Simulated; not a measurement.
# ScAl: the cost of one run

Program: an electronic-structure code. Level of theory: DFT PBE, scalar-relativistic, plane waves, PAW. These are calculated values, not measurements.

2 further runs of the same task are left out: 2 set aside as unsound or not needed.

## Step 1: Starting point

Symmetry: Pm-3m, No. 221, cubic system. Conventional cell: a = 3.383 Å, b = 3.383 Å, c = 3.383 Å, α = 90.00°, β = 90.00°, γ = 90.00°. Sc (site symmetry m-3m) has 8 Al at 2.93 Å as nearest neighbours. Around Al (site symmetry m-3m) lie 8 Sc at 2.93 Å.

Structure file:

```
Sc Al
1.0
     3.38272    0.00000    0.00000
     0.00000    3.38272    0.00000
     0.00000    0.00000    3.38272
Sc Al
1 1
Direct
  0.50000 0.50000 0.50000
  0.00000 0.00000 0.00000
```

It goes back to an entry of the Materials Project, which need not be the stable form.

It is the result of an earlier relaxation at this level (volume 19.35 Å³/atom; gap on the mesh: none (metal)).

## Step 2: The reference run

Input file input.yaml:

```yaml
crystal:
  lattice:
    - [3.3827227782, 0.0, 0.0]
    - [0.0, 3.3827227782, 0.0]
    - [0.0, 0.0, 3.3827227782]
  atoms:
    - { symbol: Sc, position: [0.5, 0.5, 0.5] }
    - { symbol: Al, position: [0.0, 0.0, 0.0] }
basis:
  ecutwfc: 420
kpoints:
  mp_grid: { grid: [12, 12, 12] }
hamiltonian:
  xc: pbe
scf:
  occupations: { method: fermi_dirac, width: 0.15 }
output:
  forces: true
  stress: true
  eigenvalues: true
elastic:
  mode: relaxed_ion
  stencil: two_point
```

This input was run earlier.

## Step 3: Trial: k mesh 3×3×3

Input file input.yaml:

```yaml
crystal:
  lattice:
    - [3.3827227782, 0.0, 0.0]
    - [0.0, 3.3827227782, 0.0]
    - [0.0, 0.0, 3.3827227782]
  atoms:
    - { symbol: Sc, position: [0.5, 0.5, 0.5] }
    - { symbol: Al, position: [0.0, 0.0, 0.0] }
basis:
  ecutwfc: 420
kpoints:
  mp_grid: { grid: [3, 3, 3] }
hamiltonian:
  xc: pbe
scf:
  occupations: { method: fermi_dirac, width: 0.15 }
output:
  forces: true
  stress: true
  eigenvalues: true
elastic:
  mode: relaxed_ion
  stencil: two_point
```

On the command line:

```
dft run input.yaml --threads 1 --pin off --max-ram 3072MiB --backend cpu --events-out ev --progress --plain --runs-dir out
```

What time and memory should one allow on 1 thread of AMD EPYC 9R45 (Zen 5), shared host?

About 1 s, with a peak of 0.35 GiB.
